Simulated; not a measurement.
# CaTiN2: what a guessed cell relaxes into, part 2 of 4

Where does this trial cell of CaTiN2 go when cell and atoms are let free?

DFT PBE, scalar-relativistic, plane waves, PAW.

### 3 A loose first relaxation

Input file input.yaml:

```yaml
crystal:
  lattice:
    - [4.08556147, 0.0, 0.0]
    - [-2.04278074, 3.53820002, 0.0]
    - [0.0, 0.0, 4.80422175]
  atoms:
    - { symbol: Ca, position: [0.0, 0.0, 0.0] }
    - { symbol: Ti, position: [0.0, 0.0, 0.5], spin: 1.0 }
    - { symbol: "N", position: [0.33333333, 0.66666667, 0.5] }
    - { symbol: "N", position: [0.66666667, 0.33333333, 0.5] }
basis:
  ecutwfc: 420
kpoints:
  mp_grid: { grid: [6, 6, 4] }
hamiltonian:
  xc: pbe
scf:
  occupations: { method: gaussian, width: 0.1 }
  lower_state_search: "off"
output:
  forces: true
  stress: true
  eigenvalues: true
  populations: true
magnetization:
  spin_polarized: true
relax:
  adjacent_minimum: "off"
  f_tol: 0.04
  max_steps: 70
  cell: { stress_tol: 0.4 }
```

Run with:

```
$ dft run input.yaml --threads 1 --pin off --max-ram 2560MiB --backend cpu --events-out ev --progress --plain --runs-dir out
```

Output:

```text
Warning: RAYON_NUM_THREADS=1 ignored (pool sized by the plan → 1); use --threads N
Engine: dft, x86_64-unknown-linux-gnu
Pseudopotentials: kind: paw
Pseudopotential: Ca, paw, valence charge 10, recommended cutoff 420 eV (normal), Ca.paw
Pseudopotential: Ti, paw, valence charge 12, recommended cutoff 420 eV (normal), Ti.paw
Pseudopotential: N, paw, valence charge 5, recommended cutoff 420 eV (normal), N.paw
Functional definition: PBE
  parameter kappa = 0.804
  parameter beta = 0.06672455060314922
  exchange = pbe_x(kappa = kappa, mu = beta*pi^2/3)
  correlation = pbe_c(beta = beta)
Crystal: 4 atoms, lattice volume = 69.448 Å³
Basis set: ecut = 420 eV, 1349 PW (Γ), exchange–correlation on 60×60×72 points (8 copies of the dense FFT grid, shifted against one another)
Bands: 21, of which v1, the nominal top of the filled ones, is band 16 counted from 1 (15 counted from 0)
Symmetry: 24 space group operations
Space group: P6/mmm (ITA 191), of the structure as read, at distance tolerance 4.1e-5 Å
Magnetic group: BNS 191.233 (UNI 1463), of the structure as read, at distance tolerance 4.1e-5 Å
k-points: 21 of 144
Non-local potential: Ca, projectors of the file, l = 0: 3, l = 1: 2, l = 2: 2
Non-local potential: Ti, projectors of the file, l = 0: 3, l = 1: 2, l = 2: 3, l = 3: 1
Non-local potential: N, projectors of the file, l = 0: 2, l = 1: 2, l = 2: 1
PAW form: soft (Blöchl's): semilocal exchange-correlation on the pseudo side does not see the compensation charge
PAW one-centre angular grid: Ca, 110 points (default); XC on 64 Gauss nodes
PAW one-centre angular grid: Ti, 590 points (default); XC on 64 Gauss nodes
PAW one-centre angular grid: N, 110 points (default); XC on 64 Gauss nodes
Initial density: superposition of atomic densities (chi_scale 0.1, normalization cell, long waves kept (reshape's long-wave potential 0.05 eV rms))
Starting moments: Σ|m| = 1 μB on 1 of 4 sites
Initial wavefunctions: pseudopotential atomic-orbital guess
Functional: x = pbe(κ = 0.804, μ = 0.2195149727645171), c = pbe(β = 0.06672455060314922)
SCF iter   1: F=—  HF=-5084.548999 eV  |F-HF|=—  |Δ(HF+E_count)|=         —  Δρ=1.01e-1 (↑9.44e-2 ↓1.01e-1)  dr2=4.74e1  dr2_m=6.17e-2  M=0.689 μB ∫|m|=0.931 μB  β_m=0.30  ethr=3.10e-3  ⟨swp⟩=7.1  Hψ=4858  notcnv=0
preconditioner: auto → Kerker (q_TF=auto, 2.398 Å⁻¹)  [metal: Δε(μ)=0.018 eV  Ē_g=5.348 eV  σ=0.100 eV  W_gap=0.10  n_scr=20 (ndim 8)  ℏωp=17.8 eV  f_vac=0.000  D(μ)=2.73/eV (n_scr^D=22)]
spin=Collinear: Kerker preconditioning applied to the charge; magnetization (m = ρ↑ − ρ↓) channel mixes plain (no charge-response kernel on spin).
SCF iter   2: F=—  HF=-5080.275913 eV  |F-HF|=—  |Δ(HF+E_count)|=    4.27e0  Δρ=5.89e-2 (↑5.89e-2 ↓3.05e-2)  dr2=5.91e0  dr2_m=2.70e-1  M=0.594 μB ∫|m|=0.662 μB  β_m=0.30  ethr=3.10e-3  ⟨swp⟩=3.3  Hψ=2328  notcnv=0  defer=17
SCF iter   3: F=—  HF=-5079.681033 eV  |F-HF|=—  |Δ(HF+E_count)|=   5.95e-1  Δρ=2.62e-2 (↑2.62e-2 ↓2.41e-2)  dr2=1.71e0  dr2_m=1.68e-1  M=0.300 μB ∫|m|=0.426 μB  β_m=0.30  ethr=3.10e-3  ⟨swp⟩=3.0  Hψ=2028  notcnv=0  defer=23
SCF iter   4: F=—  HF=-5079.817117 eV  |F-HF|=—  |Δ(HF+E_count)|=   1.36e-1  Δρ=3.02e-2 (↑2.34e-2 ↓3.02e-2)  dr2=3.38e0  dr2_m=3.57e-2  M=0.554 μB ∫|m|=0.750 μB  β_m=1.00  ethr=3.10e-3  ⟨swp⟩=3.9  Hψ=2492  notcnv=0  defer=25
SCF iter   5: F=—  HF=-5079.456986 eV  |F-HF|=—  |Δ(HF+E_count)|=   3.60e-1  Δρ=1.25e-2 (↑1.05e-2 ↓1.25e-2)  dr2=7.05e-1  dr2_m=5.50e-3  M=0.700 μB ∫|m|=0.903 μB  β_m=1.00  ethr=3.10e-3  ⟨swp⟩=2.6  Hψ=1452  notcnv=0  defer=23
SCF iter   6: F=—  HF=-5079.428494 eV  |F-HF|=—  |Δ(HF+E_count)|=   2.85e-2  Δρ=1.04e-2 (↑1.04e-2 ↓8.72e-3)  dr2=3.16e-1  dr2_m=1.18e-2  M=0.535 μB ∫|m|=0.810 μB  β_m=0.30  ethr=2.20e-3  ⟨swp⟩=3.7  Hψ=1894  notcnv=0  defer=24
SCF iter   7: F=—  HF=-5079.380342 eV  |F-HF|=—  |Δ(HF+E_count)|=   4.82e-2  Δρ=3.58e-3 (↑3.31e-3 ↓3.58e-3)  dr2=6.05e-2  dr2_m=4.38e-4  M=0.672 μB ∫|m|=0.921 μB  β_m=1.00  ethr=9.88e-4  ⟨swp⟩=3.0  Hψ=1831  notcnv=0  defer=24
SCF iter   8: F=—  HF=-5079.381006 eV  |F-HF|=—  |Δ(HF+E_count)|=   6.64e-4  Δρ=3.52e-3 (↑2.69e-3 ↓3.52e-3)  dr2=5.36e-2  dr2_m=1.97e-4  M=0.682 μB ∫|m|=0.956 μB  β_m=1.00  ethr=1.89e-4  ⟨swp⟩=2.0  Hψ=1172  notcnv=0  defer=23
SCF iter   9: F=—  HF=-5079.378328 eV  |F-HF|=—  |Δ(HF+E_count)|=   2.68e-3  Δρ=1.79e-3 (↑1.79e-3 ↓1.65e-3)  dr2=9.95e-3  dr2_m=2.74e-4  M=0.655 μB ∫|m|=0.961 μB  β_m=0.30  ethr=1.68e-4  ⟨swp⟩=1.6  Hψ=916  notcnv=0  defer=23
Mixer restart at iter 9: flushing history
spin-set hold released at iteration 9 (site moments contracting): the magnetisation degrees of freedom join the quasi-Newton model from the next iteration; the mixer history was flushed
SCF iter  10: F=—  HF=-5079.377991 eV  |F-HF|=—  |Δ(HF+E_count)|=   3.37e-4  Δρ=1.27e-3 (↑8.92e-4 ↓1.27e-3)  dr2=4.98e-3  dr2_m=1.72e-4  M=0.656 μB ∫|m|=0.968 μB  β_m=0.29  ethr=3.11e-5  ⟨swp⟩=2.0  Hψ=1066  notcnv=0  defer=23
SCF iter  11: F=—  HF=-5079.377927 eV  |F-HF|=—  |Δ(HF+E_count)|=   6.37e-5  Δρ=8.14e-4 (↑7.84e-4 ↓8.14e-4)  dr2=1.09e-3  dr2_m=2.29e-4  M=0.643 μB ∫|m|=0.964 μB  β_m=0.41  ethr=1.56e-5  ⟨swp⟩=1.7  Hψ=905  notcnv=0  defer=23
SCF iter  12: F=—  HF=-5079.378323 eV  |F-HF|=—  |Δ(HF+E_count)|=   3.96e-4  Δρ=6.31e-4 (↑5.01e-4 ↓6.31e-4)  dr2=4.22e-4  dr2_m=1.51e-4  M=0.628 μB ∫|m|=0.965 μB  β_m=0.21  ethr=3.39e-6  ⟨swp⟩=1.5  Hψ=910  notcnv=0  defer=23
SCF iter  13: F=—  HF=-5079.378485 eV  |F-HF|=—  |Δ(HF+E_count)|=   1.62e-4  Δρ=4.88e-4 (↑4.46e-4 ↓4.88e-4)  dr2=1.63e-4  dr2_m=1.17e-4  M=0.616 μB ∫|m|=0.966 μB  β_m=0.41  ethr=1.32e-6  ⟨swp⟩=1.6  Hψ=943  notcnv=0  defer=23
SCF iter  14: F=—  HF=-5079.378732 eV  |F-HF|=—  |Δ(HF+E_count)|=   2.48e-4  Δρ=2.54e-4 (↑2.44e-4 ↓2.54e-4)  dr2=2.88e-5  dr2_m=3.58e-5  M=0.587 μB ∫|m|=0.968 μB  β_m=0.80  ethr=5.09e-7  ⟨swp⟩=2.0  Hψ=1344  notcnv=0  defer=23
SCF iter  15: F=—  HF=-5079.378754 eV  |F-HF|=—  |Δ(HF+E_count)|=   2.17e-5  Δρ=6.85e-5 (↑5.81e-5 ↓6.85e-5)  dr2=1.24e-6  dr2_m=2.35e-6  M=0.554 μB ∫|m|=0.969 μB  β_m=0.90  ethr=8.99e-8  ⟨swp⟩=2.1  Hψ=1570  notcnv=0  defer=24
SCF iter  16: F=—  HF=-5079.378761 eV  |F-HF|=—  |Δ(HF+E_count)|=   6.59e-6  Δρ=3.68e-5 (↑3.68e-5 ↓2.41e-5)  dr2=5.81e-7  dr2_m=5.43e-7  M=0.546 μB ∫|m|=0.968 μB  β_m=0.95  ethr=3.86e-9  ⟨swp⟩=2.2  Hψ=1548  notcnv=0  defer=24
SCF iter  17: F=—  HF=-5079.378762 eV  |F-HF|=—  |Δ(HF+E_count)|=   1.42e-6  Δρ=2.78e-5 (↑2.29e-5 ↓2.78e-5)  dr2=4.60e-7  dr2_m=3.67e-7  M=0.542 μB ∫|m|=0.965 μB  β_m=0.98  ethr=1.81e-9  ⟨swp⟩=2.1  Hψ=1312  notcnv=0  defer=24
SCF iter  18: F=—  HF=-5079.378763 eV  |F-HF|=—  |Δ(HF+E_count)|=   1.15e-6  Δρ=3.16e-5 (↑1.73e-5 ↓3.16e-5)  dr2=4.28e-7  dr2_m=3.42e-7  M=0.540 μB ∫|m|=0.961 μB  β_m=0.99  ethr=1.44e-9  ⟨swp⟩=2.3  Hψ=1433  notcnv=0  defer=24
SCF iter  19: F=—  HF=-5079.378764 eV  |F-HF|=—  |Δ(HF+E_count)|=   9.88e-7  Δρ=3.77e-5 (↑3.77e-5 ↓8.61e-6)  dr2=1.06e-6  dr2_m=2.97e-7  M=0.539 μB ∫|m|=0.958 μB  β_m=0.99  ethr=1.34e-9  ⟨swp⟩=2.0  Hψ=1506  notcnv=0  defer=24
SCF iter  20: F=—  HF=-5079.378766 eV  |F-HF|=—  |Δ(HF+E_count)|=   1.80e-6  Δρ=5.42e-5 (↑7.99e-6 ↓5.42e-5)  dr2=3.83e-6  dr2_m=4.33e-7  M=0.536 μB ∫|m|=0.952 μB  β_m=0.34  ethr=1.34e-9  ⟨swp⟩=2.4  Hψ=1591  notcnv=0  defer=24  recentre
SCF iter  21: F=—  HF=-5079.378765 eV  |F-HF|=—  |Δ(HF+E_count)|=   8.83e-7  Δρ=3.05e-5 (↑3.05e-5 ↓1.25e-5)  dr2=3.86e-7  dr2_m=2.77e-7  M=0.538 μB ∫|m|=0.955 μB  β_m=0.27  ethr=1.34e-9  ⟨swp⟩=2.1  Hψ=1222  notcnv=0  defer=24
SCF iter  22: F=—  HF=-5079.378767 eV  |F-HF|=—  |Δ(HF+E_count)|=   1.82e-6  Δρ=2.45e-5 (↑2.45e-5 ↓1.83e-5)  dr2=6.03e-8  dr2_m=2.79e-7  M=0.536 μB ∫|m|=0.948 μB  β_m=0.15  ethr=3.13e-10  ⟨swp⟩=5.6  Hψ=4110  notcnv=0
SCF iter  23: F=—  HF=-5079.378769 eV  |F-HF|=—  |Δ(HF+E_count)|=   2.10e-6  Δρ=2.22e-5 (↑2.22e-5 ↓2.12e-5)  dr2=1.37e-8  dr2_m=2.93e-7  M=0.533 μB ∫|m|=0.941 μB  β_m=1.00  ethr=1.89e-10  ⟨swp⟩=6.0  Hψ=3937  notcnv=0
SCF iter  24: F=—  HF=-5079.378770 eV  |F-HF|=—  |Δ(HF+E_count)|=   9.12e-7  Δρ=2.46e-5 (↑2.16e-5 ↓2.46e-5)  dr2=8.61e-8  dr2_m=3.22e-7  M=0.532 μB ∫|m|=0.937 μB  β_m=0.21  ethr=4.29e-11  ⟨swp⟩=5.0  Hψ=3474  notcnv=0
SCF iter  25: F=—  HF=-5079.378773 eV  |F-HF|=—  |Δ(HF+E_count)|=   2.93e-6  Δρ=2.41e-5 (↑2.41e-5 ↓2.40e-5)  dr2=4.91e-8  dr2_m=3.44e-7  M=0.529 μB ∫|m|=0.927 μB  β_m=0.40  ethr=4.29e-11  ⟨swp⟩=6.3  Hψ=3948  notcnv=0
SCF iter  26: F=—  HF=-5079.378783 eV  |F-HF|=—  |Δ(HF+E_count)|=   1.05e-5  Δρ=3.25e-5 (↑3.25e-5 ↓3.12e-5)  dr2=8.01e-8  dr2_m=6.00e-7  M=0.517 μB ∫|m|=0.897 μB  β_m=1.00  ethr=4.29e-11  ⟨swp⟩=7.4  Hψ=4364  notcnv=0
SCF iter  27: F=—  HF=-5079.378771 eV  |F-HF|=—  |Δ(HF+E_count)|=   1.22e-5  Δρ=2.60e-5 (↑2.60e-5 ↓2.38e-5)  dr2=7.06e-8  dr2_m=3.67e-7  M=0.532 μB ∫|m|=0.932 μB  β_m=0.29  ethr=4.29e-11  ⟨swp⟩=7.8  Hψ=4491  notcnv=0
SCF iter  28: F=—  HF=-5079.378765 eV  |F-HF|=—  |Δ(HF+E_count)|=   6.65e-6  Δρ=2.29e-5 (↑2.11e-5 ↓2.29e-5)  dr2=2.54e-8  dr2_m=2.96e-7  M=0.540 μB ∫|m|=0.956 μB  β_m=1.00  ethr=4.29e-11  ⟨swp⟩=7.2  Hψ=4270  notcnv=0
SCF iter  29: F=—  HF=-5079.378763 eV  |F-HF|=—  |Δ(HF+E_count)|=   1.25e-6  Δρ=2.53e-5 (↑2.06e-5 ↓2.53e-5)  dr2=8.64e-8  dr2_m=3.02e-7  M=0.542 μB ∫|m|=0.960 μB  β_m=0.36  ethr=4.29e-11  ⟨swp⟩=5.2  Hψ=3617  notcnv=0
SCF iter  30: F=—  HF=-5079.378757 eV  |F-HF|=—  |Δ(HF+E_count)|=   6.45e-6  Δρ=3.13e-5 (↑2.53e-5 ↓3.13e-5)  dr2=1.39e-7  dr2_m=4.39e-7  M=0.550 μB ∫|m|=0.981 μB  β_m=0.81  ethr=4.29e-11  ⟨swp⟩=7.1  Hψ=4238  notcnv=0
SCF iter  31: F=—  HF=-5079.378756 eV  |F-HF|=—  |Δ(HF+E_count)|=   7.98e-7  Δρ=3.65e-5 (↑2.43e-5 ↓3.65e-5)  dr2=3.08e-7  dr2_m=5.13e-7  M=0.551 μB ∫|m|=0.984 μB  β_m=0.90  ethr=4.29e-11  ⟨swp⟩=2.9  Hψ=1785  notcnv=0
SCF iter  32: F=—  HF=-5079.378759 eV  |F-HF|=—  |Δ(HF+E_count)|=   3.00e-6  Δρ=3.24e-5 (↑2.28e-5 ↓3.24e-5)  dr2=2.18e-7  dr2_m=4.27e-7  M=0.548 μB ∫|m|=0.974 μB  β_m=0.92  ethr=4.29e-11  ⟨swp⟩=3.3  Hψ=2167  notcnv=0
SCF iter  33: F=—  HF=-5079.378764 eV  |F-HF|=—  |Δ(HF+E_count)|=   4.75e-6  Δρ=3.00e-5 (↑2.56e-5 ↓3.00e-5)  dr2=1.23e-7  dr2_m=4.27e-7  M=0.542 μB ∫|m|=0.957 μB  β_m=0.98  ethr=4.29e-11  ⟨swp⟩=3.9  Hψ=2343  notcnv=0
SCF iter  34: F=—  HF=-5079.378764 eV  |F-HF|=—  |Δ(HF+E_count)|=   3.32e-7  Δρ=2.94e-5 (↑2.52e-5 ↓2.94e-5)  dr2=1.24e-7  dr2_m=4.11e-7  M=0.542 μB ∫|m|=0.956 μB  β_m=0.01  ethr=4.29e-11  ⟨swp⟩=4.8  Hψ=3027  notcnv=0
SCF iter  35: F=—  HF=-5079.378765 eV  |F-HF|=—  |Δ(HF+E_count)|=   7.18e-7  Δρ=2.69e-5 (↑2.19e-5 ↓2.69e-5)  dr2=8.33e-8  dr2_m=3.40e-7  M=0.541 μB ∫|m|=0.954 μB  β_m=0.05  ethr=4.29e-11  ⟨swp⟩=2.0  Hψ=3298  notcnv=0
SCF iter  36: F=—  HF=-5079.378769 eV  |F-HF|=—  |Δ(HF+E_count)|=   3.61e-6  Δρ=2.35e-5 (↑2.35e-5 ↓2.01e-5)  dr2=6.22e-8  dr2_m=2.83e-7  M=0.534 μB ∫|m|=0.943 μB  β_m=0.09  ethr=4.29e-11  ⟨swp⟩=6.5  Hψ=4013  notcnv=0
SCF iter  37: F=—  HF=-5079.378775 eV  |F-HF|=—  |Δ(HF+E_count)|=   6.50e-6  Δρ=3.00e-5 (↑2.47e-5 ↓3.00e-5)  dr2=1.69e-7  dr2_m=4.12e-7  M=0.527 μB ∫|m|=0.920 μB  β_m=0.15  ethr=4.29e-11  ⟨swp⟩=7.1  Hψ=4259  notcnv=0
SCF iter  38: F=—  HF=-5079.378795 eV  |F-HF|=—  |Δ(HF+E_count)|=   1.95e-5  Δρ=5.16e-5 (↑4.61e-5 ↓5.16e-5)  dr2=3.44e-7  dr2_m=1.34e-6  M=0.509 μB ∫|m|=0.871 μB  β_m=0.59  ethr=4.29e-11  ⟨swp⟩=4.1  Hψ=2663  notcnv=0  recentre
SCF iter  39: F=—  HF=-5079.378756 eV  |F-HF|=—  |Δ(HF+E_count)|=   3.86e-5  Δρ=3.54e-5 (↑2.70e-5 ↓3.54e-5)  dr2=2.09e-7  dr2_m=5.29e-7  M=0.551 μB ∫|m|=0.984 μB  β_m=0.71  ethr=4.29e-11  ⟨swp⟩=5.0  Hψ=2958  notcnv=0
SCF iter  40: F=—  HF=-5079.378744 eV  |F-HF|=—  |Δ(HF+E_count)|=   1.18e-5  Δρ=5.37e-5 (↑4.15e-5 ↓5.37e-5)  dr2=4.60e-7  dr2_m=1.22e-6  M=0.562 μB ∫|m|=1.013 μB  ethr=4.29e-11  ⟨swp⟩=2.8  Hψ=4290  notcnv=0
Mixer restart at iter 40: flushing history
iteration 40: the SCF's residuals had fallen too slowly under its mixing. It goes on by minimising its free energy, and can end on another state than longer mixing would; under `scf.algorithm: density_mixing` no SCF does so, but by `scf.convergence.dm_fallback`
SCF iter  41: F=—  HF=-5079.378751 eV  |F-HF|=—  |Δ(HF+E_count)|=   6.44e-6  Δρ=3.68e-5 (↑2.37e-5 ↓3.68e-5)  dr2=1.31e-6  dr2_m=4.10e-7  M=0.554 μB ∫|m|=1.002 μB  ethr=4.29e-11  ⟨swp⟩=1.9  Hψ=6790  notcnv=0
SCF iter  42: F=—  HF=-5079.378771 eV  |F-HF|=—  |Δ(HF+E_count)|=   2.04e-5  Δρ=1.04e-4 (↑1.04e-4 ↓1.63e-5)  dr2=9.07e-6  dr2_m=1.80e-6  M=0.525 μB ∫|m|=0.934 μB  ethr=4.29e-11  ⟨swp⟩=2.6  Hψ=4354  notcnv=0
SCF iter  43: F=—  HF=-5079.378772 eV  |F-HF|=—  |Δ(HF+E_count)|=   6.90e-7  Δρ=5.06e-5 (↑2.91e-5 ↓5.06e-5)  dr2=1.51e-6  dr2_m=8.02e-7  M=0.526 μB ∫|m|=0.932 μB  ethr=4.29e-11  ⟨swp⟩=1.7  Hψ=3331  notcnv=0
SCF iter  44: F=—  HF=-5079.378795 eV  |F-HF|=—  |Δ(HF+E_count)|=   2.37e-5  Δρ=5.94e-5 (↑3.09e-5 ↓5.94e-5)  dr2=3.99e-6  dr2_m=6.91e-7  M=0.506 μB ∫|m|=0.873 μB  ethr=4.29e-11  ⟨swp⟩=2.6  Hψ=4350  notcnv=0
SCF iter  45: F=—  HF=-5079.379686 eV  |F-HF|=—  |Δ(HF+E_count)|=   8.90e-4  Δρ=1.55e-4 (↑1.55e-4 ↓7.35e-5)  dr2=3.27e-5  dr2_m=1.84e-6  M=0.309 μB ∫|m|=0.411 μB  ethr=4.29e-11  ⟨swp⟩=4.0  Hψ=5030  notcnv=0
SCF iter  46: F=—  HF=-5079.379681 eV  |F-HF|=—  |Δ(HF+E_count)|=   4.70e-6  Δρ=1.87e-5 (↑9.25e-6 ↓1.87e-5)  dr2=1.85e-7  dr2_m=7.45e-8  M=0.307 μB ∫|m|=0.409 μB  ethr=4.29e-11  ⟨swp⟩=2.3  Hψ=4104  notcnv=0
SCF iter  47: F=—  HF=-5079.379681 eV  |F-HF|=—  |Δ(HF+E_count)|=   2.30e-7  Δρ=4.14e-6 (↑4.14e-6 ↓3.73e-6)  dr2=4.53e-8  dr2_m=9.83e-10  M=0.305 μB ∫|m|=0.407 μB  ethr=4.29e-11  ⟨swp⟩=2.4  Hψ=3207  notcnv=0
SCF iter  48: F=—  HF=-5079.379681 eV  |F-HF|=—  |Δ(HF+E_count)|=   4.97e-9  Δρ=1.29e-6 (↑1.29e-6 ↓7.50e-7)  dr2=3.50e-9  dr2_m=2.51e-10  M=0.305 μB ∫|m|=0.407 μB  ethr=4.29e-11  ⟨swp⟩=1.4  Hψ=2596  notcnv=0
SCF iter  49: F=-5079.379681 eV  HF=-5079.379681 eV  |F-HF|=1.22e-10  |Δ(HF+E_count)|=   2.10e-9  Δρ=3.96e-7 (↑1.48e-7 ↓3.96e-7)  dr2=1.56e-10  dr2_m=3.37e-11  M=0.305 μB ∫|m|=0.407 μB  ethr=1.10e-11  ⟨swp⟩=1.1  Hψ=2307  notcnv=0
SCF iter  50: F=-5079.379681 eV  HF=-5079.379681 eV  |F-HF|=1.19e-10  |Δ(HF+E_count)|=    0.00e0  Δρ=3.93e-7 (↑1.49e-7 ↓3.93e-7)  dr2=1.55e-10  dr2_m=3.33e-11  M=0.305 μB ∫|m|=0.407 μB  ethr=1.00e-12  ⟨swp⟩=1.0  Hψ=2635  notcnv=0
SCF 1 converged in 50 iterations: F = -5079.379681 eV  dr2 = 1.55e-10
relax step   1: F+E_penalty+E_count = -5079.37968134 eV  Δ(F+E_penalty+E_count) = +0.000e0 eV  max|allowed force component| = 1.480e-16 eV/Å  Δτ_max = 0.0000 Å  P = -8.174 GPa  Ω = 69.448 Å³  (50 SCF iters, dr2 threshold 1.00e-7 eV, accepted)
[... 26 lines left out ...]
relax step   2: F+E_penalty+E_count = -5080.42966229 eV  Δ(F+E_penalty+E_count) = -1.050e0 eV  max|allowed force component| = 6.199e-16 eV/Å  Δτ_max = 0.0000 Å  P = -2.175 GPa  Ω = 65.236 Å³  energy of the carried Pulay correction = +7.255e-3 eV  (13 SCF iters, dr2 threshold 4.00e-7 eV, accepted)
[... 115 lines left out ...]
relax step   5: F+E_penalty+E_count = -5081.22146172 eV  Δ(F+E_penalty+E_count) = -8.205e-2 eV  max|allowed force component| = 5.921e-16 eV/Å  Δτ_max = 0.0000 Å  P = -0.054 GPa  Ω = 67.722 Å³  energy of the carried Pulay correction = +3.226e-3 eV  (25 SCF iters, accepted)
[... 129 lines left out ...]
relax step  10: F+E_penalty+E_count = -5081.39183167 eV  Δ(F+E_penalty+E_count) = -4.382e-2 eV  max|allowed force component| = 3.331e-16 eV/Å  Δτ_max = 0.0000 Å  P = +1.181 GPa  Ω = 70.454 Å³  energy of the carried Pulay correction = -2.735e-3 eV  (23 SCF iters, accepted)
[... 70 lines left out ...]
relax step  13: F+E_penalty+E_count = -5081.44006935 eV  Δ(F+E_penalty+E_count) = -2.014e-2 eV  max|allowed force component| = 4.441e-16 eV/Å  Δτ_max = 0.0000 Å  P = +0.429 GPa  Ω = 73.982 Å³  stress off target by 7.88e-1 GPa  SCF on the basis re-selected at this cell (its energy is not comparable with the rows above)  (6 SCF iters)
[... 6 lines left out ...]
spin=Collinear: Kerker preconditioning applied to the charge; magnetization (m = ρ↑ − ρ↓) channel mixes plain (no charge-response kernel on spin).
Step cancelled. What follows is not a result of the run: it is the report of the last solve that finished, which converged after 6 SCF iterations.
Magnetization: -0.0001 μB (16.0000 up, 16.0000 down)
Absolute magnetization: 0.0001 μB (∫|ρ↑−ρ↓|, with the PAW one-centre terms)
Spin contamination: 0.0000 ħ² per cell (⟨S²⟩ above its minimum at these occupations)
Per-site moments (μB) at R_I (Å): [(-6.80984335015193e-6, 1.3157225444158223), (-2.498158757071905e-5, 0.8715172743940396), (2.29100197015047e-6, 0.8715172743940397), (2.291001970089939e-6, 0.8715172743940396)]
Free energy (F): -5081.440069 eV
Harris-Foulkes:  -5081.440069 eV  (|F-HF|=5.46e-12)
Internal energy: -5081.425794 eV  (E = F + TS)
E sigma→0 (E₀):  -5081.432932 eV
Entropy (-TS):   -0.014275 eV (-3.569 meV/atom)
Fermi energy:    7.540385 eV
--- Per-component energies (eV) ---
  E_band       = -380.640024
  E_kinetic    = 799.878857
  E_local      = -2836.906637  (includes V_loc(G=0)·N_el)
  E_nonlocal   = 164.590996
  E_hartree    = 1101.786654
  E_xc         = -351.588576
  E_vxc        = -441.472538  (∫ρ·V_xc dr)
  E_paw        = -2157.708652  (= ΣΔE_a)
  E_vpaw       = -270.303463  (= ΣTr[D̂ρ^β])
  E_aug_tail   = 0.000264  (compensation charges beyond the density's cutoff)
  E_ewald      = -1801.478701
  E_smearing   = -0.014275  (= −TS)
  E_closure    = -0.000000  (closes the sum)
  Σ components = -5081.440069   (vs F -5081.440069, Δ=0.00e0)
--- Forces (eV/Å), atoms counted from 1 ---
  atom   1  Ca    -0.00000000     0.00000000     0.00000000
  atom   2  Ti     0.00000000    -0.00000000     0.00000000
  atom   3  N      0.00000000     0.00000000     0.00000000
  atom   4  N      0.00000000    -0.00000000     0.00000000
  max |Σ_I F_I| component: 3.70e-17 eV/Å
--- Stress (GPa, compression-positive) ---
        0.249714      -0.000000       0.000000
       -0.000000       0.249714       0.000000
        0.000000       0.000000       0.788332
  P = ⅓ Tr σ = 0.4293 GPa (4.293 kbar)
--- Band table (eV; the first three rows and the last of 42) ---
  k-point 0 ↑: bands = ["-49.2424", "-34.7785", "-25.7378", "-25.3993", "-25.3993", "-15.7511", "-15.6883", "-15.6883", "-8.6122", "-2.5485", "1.7298", "1.7298", "3.1560", "4.3632", "7.3522", "8.1849", "8.5088", "8.5088", "8.9054", "8.9054", "9.7772"]
  k-point 1 ↑: bands = ["-49.2424", "-34.7786", "-25.7373", "-25.3993", "-25.3993", "-15.7535", "-15.6883", "-15.6883", "-8.6092", "-2.5484", "1.7303", "1.7303", "2.8123", "5.0681", "7.2421", "8.1806", "8.4925", "8.4925", "8.9741", "8.9741", "9.7683"]
  k-point 2 ↑: bands = ["-49.2424", "-34.7786", "-25.7367", "-25.3993", "-25.3993", "-15.7559", "-15.6883", "-15.6883", "-8.6062", "-2.5483", "1.7309", "1.7309", "2.5963", "5.9067", "6.8574", "8.1766", "8.4797", "8.4797", "9.0438", "9.0438", "9.7248"]
  k-point 20 ↓: bands = ["-49.2346", "-34.7544", "-25.7271", "-25.4857", "-25.4857", "-15.8295", "-15.8295", "-15.7230", "-6.0328", "-6.0328", "1.4548", "4.5752", "4.5752", "6.0133", "6.0133", "8.1799", "8.6280", "8.6280", "9.0769", "9.3156", "9.3156"]
End of that report.
Error: SIGTERM received: cancelled by the caller after 1 completed SCF iterations
```

Run time: 5 min. Hardware: 1 thread of Intel Xeon at 2.50GHz (Skylake/Cascade Lake), shared host.

It was stopped at the time limit.

(Continued in part 3 of 4.)
